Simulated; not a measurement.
# WS: magnetic states, part 3 of 4

The task, for WS: relax the cell, then find which magnetic order is lowest.

DFT PBE, scalar-relativistic, plane waves, PAW for the base; runs at other levels say so in their headings and inputs. Steps at another level of theory say so in their titles or inputs.

## 8. Magnetic start with U = 1 eV: large parallel starting moments

input.yaml

```yaml
crystal:
  lattice:
    - [0.0, 2.6669566061, 2.6669566061]
    - [2.6669566061, 0.0, 2.6669566061]
    - [2.6669566061, 2.6669566061, 0.0]
  atoms:
    - { symbol: W, position: [0.0, 0.0, 0.0], spin: 2.5 }
    - { symbol: S, position: [0.25, 0.25, 0.25] }
basis:
  ecutwfc: 420
kpoints:
  mp_grid: { grid: [14, 14, 14] }
hamiltonian:
  xc: pbe
  hubbard: { sites: [{ species: W, l: d, u_eff: 1.0 }] }
scf:
  occupations: { method: gaussian, width: 0.05 }
output:
  forces: true
  stress: true
  eigenvalues: true
  populations: true
magnetization:
  spin_polarized: true
```

Launch:

```sh
> dft run input.yaml --threads 1 --pin off --max-ram 2560MiB --backend cpu --events-out ev --progress --plain --runs-dir out
```

Log:

```text
Warning: RAYON_NUM_THREADS=1 ignored (pool sized by the plan → 1); use --threads N
W: projections on atomic orbitals take those of the free atom [Kr 4d10 4f14] 5s2 5p6 5d4 6s2, of charge +0.00 (hamiltonian.pseudopotentials.projection_atoms); the dataset's partial waves leave at most 6.5e-5 of an orbital's norm unspanned inside its sphere
S: projections on atomic orbitals take those of the free atom [Ne] 3s2 3p4, of charge +0.00 (hamiltonian.pseudopotentials.projection_atoms); the dataset's partial waves leave at most 1.6e-7 of an orbital's norm unspanned inside its sphere
Engine: dft, x86_64-unknown-linux-gnu
Pseudopotentials: kind: paw
Pseudopotential: W, paw, valence charge 14, recommended cutoff 420 eV (normal), W.paw
Pseudopotential: S, paw, valence charge 6, recommended cutoff 420 eV (normal), S.paw
Functional definition: PBE
  parameter kappa = 0.804
  parameter beta = 0.06672455060314922
  exchange = pbe_x(kappa = kappa, mu = beta*pi^2/3)
  correlation = pbe_c(beta = beta)
Crystal: 2 atoms, lattice volume = 37.938 Å³
Basis set: ecut = 420 eV, 725 PW (Γ), exchange–correlation on 54×54×54 points (8 copies of the dense FFT grid, shifted against one another)
Bands: 16, of which v1, the nominal top of the filled ones, is band 10 counted from 1 (9 counted from 0)
Symmetry: 24 space group operations
Space group: F-43m (ITA 216), of the structure as read, at distance tolerance 3.4e-5 Å
Magnetic group: BNS 216.74 (UNI 1576), of the structure as read, at distance tolerance 3.4e-5 Å
k-points: 104 of 2744 (time reversal used)
Non-local potential: W, projectors of the file, l = 0: 3, l = 1: 2, l = 2: 2, l = 3: 1
Non-local potential: S, projectors of the file, l = 0: 2, l = 1: 2, l = 2: 2
PAW form: soft (Blöchl's): semilocal exchange-correlation on the pseudo side does not see the compensation charge
PAW one-centre angular grid: W, 590 points (default); XC on 64 Gauss nodes
PAW one-centre angular grid: S, 110 points (default); XC on 64 Gauss nodes
Initial density: superposition of atomic densities (chi_scale 0.1, normalization cell)
Starting moments: Σ|m| = 2.5 μB on 1 of 2 sites
Initial wavefunctions: pseudopotential atomic-orbital guess
Functional: x = pbe(κ = 0.804, μ = 0.2195149727645171), c = pbe(β = 0.06672455060314922)
iter 1 solved again at ethr=3.08e-3 eV; its pass at ethr=3.10e-3 eV (dr2=6.16e-1 eV) is discarded
SCF iter   1: F=—  HF=-11284.364020 eV  |F-HF|=—  |Δ(HF+E_count)|=         —  Δρ=6.04e-2 (↑6.04e-2 ↓5.60e-2)  dr2=6.20e-1  dr2_m=1.01e0  M=1.516 μB ∫|m|=1.579 μB  β_m=0.30  ethr=3.08e-3  ⟨swp⟩=1.0  Hψ=24177  notcnv=0
preconditioner: auto → Kerker (q_TF=auto, 2.452 Å⁻¹)  [metal: Δε(μ)=0.027 eV  Ē_g=10.676 eV  σ=0.050 eV  W_gap=0.29  n_scr=14 (ndim 8)  ℏωp=20.9 eV  f_vac=0.000  D(μ)=1.41/eV (n_scr^D=14)]
spin=Collinear: Kerker preconditioning applied to the charge; magnetization (m = ρ↑ − ρ↓) channel mixes plain (no charge-response kernel on spin).
SCF iter   2: F=—  HF=-11284.536367 eV  |F-HF|=—  |Δ(HF+E_count)|=   1.72e-1  Δρ=4.32e-2 (↑4.32e-2 ↓4.14e-2)  dr2=3.34e-1  dr2_m=5.29e-1  M=1.483 μB ∫|m|=1.544 μB  β_m=0.30  ethr=3.08e-3  ⟨swp⟩=1.5  Hψ=3813  notcnv=0
SCF iter   3: F=—  HF=-11284.597180 eV  |F-HF|=—  |Δ(HF+E_count)|=   6.08e-2  Δρ=3.03e-2 (↑2.71e-2 ↓3.03e-2)  dr2=3.99e-2  dr2_m=2.80e-1  M=1.415 μB ∫|m|=1.483 μB  β_m=0.30  ethr=1.67e-3  ⟨swp⟩=2.3  Hψ=5662  notcnv=0  defer=154
SCF iter   4: F=—  HF=-11284.663438 eV  |F-HF|=—  |Δ(HF+E_count)|=   6.63e-2  Δρ=2.14e-2 (↑2.10e-2 ↓2.14e-2)  dr2=3.97e-3  dr2_m=1.55e-1  M=1.370 μB ∫|m|=1.436 μB  β_m=0.30  ethr=1.99e-4  ⟨swp⟩=2.6  Hψ=6155  notcnv=0  defer=302
SCF iter   5: F=—  HF=-11284.706307 eV  |F-HF|=—  |Δ(HF+E_count)|=   4.29e-2  Δρ=1.61e-2 (↑1.61e-2 ↓1.56e-2)  dr2=1.48e-3  dr2_m=8.66e-2  M=1.333 μB ∫|m|=1.397 μB  β_m=0.30  ethr=1.99e-5  ⟨swp⟩=2.3  Hψ=5138  notcnv=0  defer=302
SCF iter   6: F=—  HF=-11284.731548 eV  |F-HF|=—  |Δ(HF+E_count)|=   2.52e-2  Δρ=1.19e-2 (↑1.19e-2 ↓1.15e-2)  dr2=2.01e-4  dr2_m=4.77e-2  M=1.310 μB ∫|m|=1.372 μB  β_m=0.30  ethr=7.40e-6  ⟨swp⟩=2.8  Hψ=5220  notcnv=0  defer=302
SCF iter   7: F=—  HF=-11284.745493 eV  |F-HF|=—  |Δ(HF+E_count)|=   1.39e-2  Δρ=8.63e-3 (↑8.61e-3 ↓8.63e-3)  dr2=3.56e-5  dr2_m=2.58e-2  M=1.299 μB ∫|m|=1.358 μB  β_m=0.30  ethr=1.00e-6  ⟨swp⟩=2.2  Hψ=5103  notcnv=0  defer=302
Mixer restart at iter 7: flushing history
spin-set hold released at iteration 7 (site moments contracting): the magnetisation degrees of freedom join the quasi-Newton model from the next iteration; the mixer history was flushed
SCF iter   8: F=—  HF=-11284.753414 eV  |F-HF|=—  |Δ(HF+E_count)|=   7.92e-3  Δρ=6.33e-3 (↑6.33e-3 ↓6.31e-3)  dr2=2.88e-5  dr2_m=1.39e-2  M=1.294 μB ∫|m|=1.350 μB  β_m=0.65  ethr=1.78e-7  ⟨swp⟩=2.9  Hψ=5668  notcnv=0  defer=302
SCF iter   9: F=—  HF=-11284.763522 eV  |F-HF|=—  |Δ(HF+E_count)|=   1.01e-2  Δρ=4.61e-4 (↑4.61e-4 ↓4.20e-4)  dr2=4.18e-6  dr2_m=6.64e-5  M=1.291 μB ∫|m|=1.337 μB  β_m=0.82  ethr=1.44e-7  ⟨swp⟩=3.0  Hψ=7691  notcnv=0  defer=302
SCF iter  10: F=—  HF=-11284.763630 eV  |F-HF|=—  |Δ(HF+E_count)|=   1.08e-4  Δρ=1.50e-4 (↑1.48e-4 ↓1.50e-4)  dr2=8.40e-7  dr2_m=7.53e-6  M=1.292 μB ∫|m|=1.336 μB  β_m=0.91  ethr=2.09e-8  ⟨swp⟩=2.4  Hψ=5616  notcnv=0  defer=300
SCF iter  11: F=—  HF=-11284.763650 eV  |F-HF|=—  |Δ(HF+E_count)|=   1.95e-5  Δρ=1.64e-5 (↑1.00e-5 ↓1.64e-5)  dr2=2.36e-7  dr2_m=2.90e-8  M=1.291 μB ∫|m|=1.335 μB  β_m=0.96  ethr=4.20e-9  ⟨swp⟩=3.2  Hψ=6065  notcnv=0  defer=300
SCF iter  12: F=-11284.763650 eV  HF=-11284.763650 eV  |F-HF|=7.93e-10  |Δ(HF+E_count)|=   1.32e-7  Δρ=4.92e-6 (↑4.92e-6 ↓4.65e-6)  dr2=6.19e-8  dr2_m=5.51e-10  M=1.291 μB ∫|m|=1.335 μB  ethr=5.00e-10  ⟨swp⟩=8.5  Hψ=15023  notcnv=0
SCF 1 converged in 12 iterations: F = -11284.763650 eV  dr2 = 6.19e-8
Symmetry: 1 space group operations
k-points: 1376 of 2744 (time reversal used)
Starting moments: Σ|m| = 4 μB on 1 of 2 sites
iter 1 solved again at ethr=3.05e-3 eV; its pass at ethr=3.10e-3 eV (dr2=6.10e-1 eV) is discarded
SCF iter   1: F=—  HF=-11283.787158 eV  |F-HF|=—  |Δ(HF+E_count)|=         —  Δρ=5.07e-2 (↑5.07e-2 ↓4.67e-2)  dr2=6.13e-1  dr2_m=6.75e-1  M=2.026 μB ∫|m|=2.191 μB  β_m=0.30  ethr=3.05e-3  ⟨swp⟩=1.0  Hψ=320062  notcnv=0
preconditioner: auto → Kerker (q_TF=auto, 2.452 Å⁻¹)  [metal: Δε(μ)=0.009 eV  Ē_g=10.889 eV  σ=0.050 eV  W_gap=0.10  n_scr=14 (ndim 8)  ℏωp=20.9 eV  f_vac=0.000  D(μ)=2.12/eV (n_scr^D=14)]
spin=Collinear: Kerker preconditioning applied to the charge; magnetization (m = ρ↑ − ρ↓) channel mixes plain (no charge-response kernel on spin).
SCF iter   2: F=—  HF=-11284.128450 eV  |F-HF|=—  |Δ(HF+E_count)|=   3.41e-1  Δρ=4.10e-2 (↑4.10e-2 ↓3.90e-2)  dr2=3.32e-1  dr2_m=4.67e-1  M=1.753 μB ∫|m|=1.931 μB  β_m=0.56  ethr=3.05e-3  ⟨swp⟩=1.0  Hψ=44122  notcnv=0
SCF iter   3: F=—  HF=-11284.754062 eV  |F-HF|=—  |Δ(HF+E_count)|=   6.26e-1  Δρ=5.15e-3 (↑5.15e-3 ↓4.93e-3)  dr2=1.45e-2  dr2_m=6.50e-3  M=1.295 μB ∫|m|=1.380 μB  β_m=0.65  ethr=1.66e-3  ⟨swp⟩=3.0  Hψ=91887  notcnv=0  defer=2304
SCF iter   4: F=—  HF=-11284.761426 eV  |F-HF|=—  |Δ(HF+E_count)|=         —  Δρ=2.47e-3 (↑2.47e-3 ↓1.91e-3)  dr2=3.32e-3  dr2_m=1.20e-3  M=1.292 μB ∫|m|=1.349 μB  β_m=0.65  ethr=7.23e-5  ⟨swp⟩=2.1  Hψ=71649  notcnv=0  defer=2452
Mixer restart at iter 4: flushing history
SCF iter   5: F=—  HF=-11284.762890 eV  |F-HF|=—  |Δ(HF+E_count)|=   1.46e-3  Δρ=1.27e-3 (↑1.27e-3 ↓1.04e-3)  dr2=1.33e-3  dr2_m=2.73e-4  M=1.292 μB ∫|m|=1.343 μB  β_m=0.82  ethr=1.66e-5  ⟨swp⟩=1.5  Hψ=45527  notcnv=0  defer=2452
SCF iter   6: F=—  HF=-11284.763592 eV  |F-HF|=—  |Δ(HF+E_count)|=   7.02e-4  Δρ=2.05e-4 (↑1.74e-4 ↓2.05e-4)  dr2=5.83e-5  dr2_m=3.33e-6  M=1.292 μB ∫|m|=1.335 μB  β_m=0.91  ethr=6.63e-6  ⟨swp⟩=2.0  Hψ=55048  notcnv=0  defer=2452
SCF iter   7: F=—  HF=-11284.763647 eV  |F-HF|=—  |Δ(HF+E_count)|=   5.44e-5  Δρ=4.43e-5 (↑4.07e-5 ↓4.43e-5)  dr2=1.77e-6  dr2_m=2.97e-7  M=1.291 μB ∫|m|=1.335 μB  β_m=0.96  ethr=2.92e-7  ⟨swp⟩=2.0  Hψ=55664  notcnv=0  defer=2452
SCF iter   8: F=—  HF=-11284.763650 eV  |F-HF|=—  |Δ(HF+E_count)|=   3.15e-6  Δρ=1.34e-5 (↑1.34e-5 ↓8.69e-6)  dr2=2.64e-7  dr2_m=1.22e-8  M=1.291 μB ∫|m|=1.335 μB  β_m=0.98  ethr=8.85e-9  ⟨swp⟩=2.1  Hψ=56975  notcnv=0  defer=2452
SCF iter   9: F=-11284.763650 eV  HF=-11284.763650 eV  |F-HF|=5.94e-9  |Δ(HF+E_count)|=   1.30e-7  Δρ=3.95e-6 (↑3.95e-6 ↓3.69e-6)  dr2=3.36e-8  dr2_m=2.92e-10  M=1.291 μB ∫|m|=1.335 μB  ethr=5.00e-10  ⟨swp⟩=8.7  Hψ=197918  notcnv=0
SCF 2 converged in 9 iterations: F = -11284.763650 eV  dr2 = 3.36e-8
SCF converged after 12 iterations
Magnetization: 1.2915 μB (10.6457 up, 9.3543 down)
Absolute magnetization: 1.3360 μB (∫|ρ↑−ρ↓|, with the PAW one-centre terms)
Spin contamination: 0.0136 ħ² per cell (⟨S²⟩ above its minimum at these occupations)
Per-site moments (μB) at R_I (Å): [(0.7246553445245141, 0.9527315208152481), (0.015718448224801854, 0.9527315208152481)]
Free energy (F): -11284.763650 eV
Harris-Foulkes:  -11284.763650 eV  (|F-HF|=7.93e-10)
Internal energy: -11284.762381 eV  (E = F + TS)
E sigma→0 (E₀):  -11284.763015 eV
Entropy (-TS):   -0.001269 eV (-0.635 meV/atom)
Fermi energy:    13.097887 eV
--- Per-component energies (eV) ---
  E_band       = -184.376735
  E_kinetic    = 563.024161
  E_local      = -1147.999599  (includes V_loc(G=0)·N_el)
  E_nonlocal   = 30.917586
  E_hartree    = 414.164352
  E_xc         = -364.159733
  E_vxc        = -326.526796  (∫ρ·V_xc dr)
  E_hubbard    = 1.085946  (on-site DFT+U / exact-exchange correction)
  E_vhub       = -0.450351  (the Hubbard potential's part of the band-sum identity)
  E_paw        = -9164.152874  (= ΣΔE_a)
  E_vpaw       = -131.667512  (= ΣTr[D̂ρ^β])
  E_aug_tail   = -0.000053  (compensation charges beyond the density's cutoff)
  E_ewald      = -1617.642167
  E_smearing   = -0.001269  (= −TS)
  E_closure    = -0.000000  (closes the sum)
  Σ components = -11284.763650   (vs F -11284.763650, Δ=0.00e0)
--- Forces (eV/Å), atoms counted from 1 ---
  atom   1  W     -0.00000000     0.00000000     0.00000000
  atom   2  S     -0.00000000     0.00000000     0.00000000
  max |Σ_I F_I| component: 2.31e-16 eV/Å
--- Stress (GPa, compression-positive) ---
        3.592416      -0.000000       0.000000
       -0.000000       3.592416      -0.000000
        0.000000      -0.000000       3.592416
  P = ⅓ Tr σ = 3.5924 GPa (35.924 kbar)
--- Band table (eV; the first three rows and the last of 208) ---
  k-point 0 ↑: bands = ["-60.9878", "-25.4029", "-25.4029", "-25.4029", "-2.6522", "6.9292", "6.9292", "6.9292", "11.6300", "11.6300", "13.6962", "17.7849", "17.7849", "17.7849", "20.8739", "20.8739"]
  k-point 1 ↑: bands = ["-60.9877", "-25.4073", "-25.4035", "-25.4035", "-2.6049", "6.8474", "6.9566", "6.9566", "11.6044", "11.6044", "13.9125", "17.5768", "17.8139", "17.8139", "20.5075", "20.8483"]
  k-point 2 ↑: bands = ["-60.9874", "-25.4195", "-25.4053", "-25.4053", "-2.4711", "6.6486", "7.0305", "7.0305", "11.5565", "11.5565", "14.4751", "16.9895", "17.7938", "17.7938", "19.7542", "20.8640"]
  k-point 103 ↓: bands = ["-60.5253", "-24.8530", "-24.8260", "-24.8110", "-1.2305", "6.6975", "7.2725", "8.5125", "11.0671", "12.6350", "14.3251", "15.0597", "16.6588", "20.8069", "20.9899", "21.8661"]
Occupation matrices written to <dir>
--- Löwdin populations: 2 sites ---
  site symbol       q [e]    m [muB]
     0      W     13.8062     1.2706
     1      S      5.9181    -0.0333
  spilling = 0.013788 (of n_electrons = 20.000000)
```

Run time: 4.3 min. Hardware: 1 thread of Intel Xeon at 2.70GHz, shared host; peak memory 2 GiB.

This run gives -5642.3815 eV/atom at zero smearing, pressure 3.59 GPa and no gap on the mesh. Site moments in spheres: W +0.72 μB; cell moment 1.29 μB. The log warns that the count of filled bands differs between k-points.

## 9. Magnetic start with U = 4 eV: no spin polarisation

input.yaml

```yaml
crystal:
  lattice:
    - [0.0, 2.6669566061, 2.6669566061]
    - [2.6669566061, 0.0, 2.6669566061]
    - [2.6669566061, 2.6669566061, 0.0]
  atoms:
    - { symbol: W, position: [0.0, 0.0, 0.0] }
    - { symbol: S, position: [0.25, 0.25, 0.25] }
basis:
  ecutwfc: 420
kpoints:
  mp_grid: { grid: [14, 14, 14] }
hamiltonian:
  xc: pbe
  hubbard: { sites: [{ species: W, l: d, u_eff: 4.0 }] }
scf:
  occupations: { method: gaussian, width: 0.05 }
output:
  forces: true
  stress: true
  eigenvalues: true
```

Launch:

```sh
> dft run input.yaml --threads 1 --pin off --max-ram 2560MiB --backend cpu --events-out ev --progress --plain --runs-dir out
```

Log (excerpt; [...] marks lines left out):

```text
Warning: RAYON_NUM_THREADS=1 ignored (pool sized by the plan → 1); use --threads N
W: projections on atomic orbitals take those of the free atom [Kr 4d10 4f14] 5s2 5p6 5d4 6s2, of charge +0.00 (hamiltonian.pseudopotentials.projection_atoms); the dataset's partial waves leave at most 6.5e-5 of an orbital's norm unspanned inside its sphere
[...]
  atom   2  S     -0.00000000     0.00000000     0.00000000
[...]
--- Stress (GPa, compression-positive) ---
        2.806734      -0.000000       0.000000
       -0.000000       2.806734      -0.000000
        0.000000      -0.000000       2.806734
  P = ⅓ Tr σ = 2.8067 GPa (28.067 kbar)
--- Band table (eV; the first three rows and the last of 104) ---
  k-point 0: bands = ["-60.5635", "-24.9166", "-24.9166", "-24.9166", "-2.5517", "7.2505", "7.2505", "7.2505", "11.7953", "11.7953", "13.8360", "18.1370", "18.1370", "18.1370"]
[...]
Occupation matrices written to <dir>
```

Wall time 11 s (1 thread of Intel Xeon at 2.70GHz, shared host); peak memory 0.4 GiB.

This run gives -5640.5562 eV/atom at zero smearing, pressure 2.81 GPa and no gap on the mesh. The log warns that the count of filled bands differs between k-points.

(Continued in part 4 of 4.)
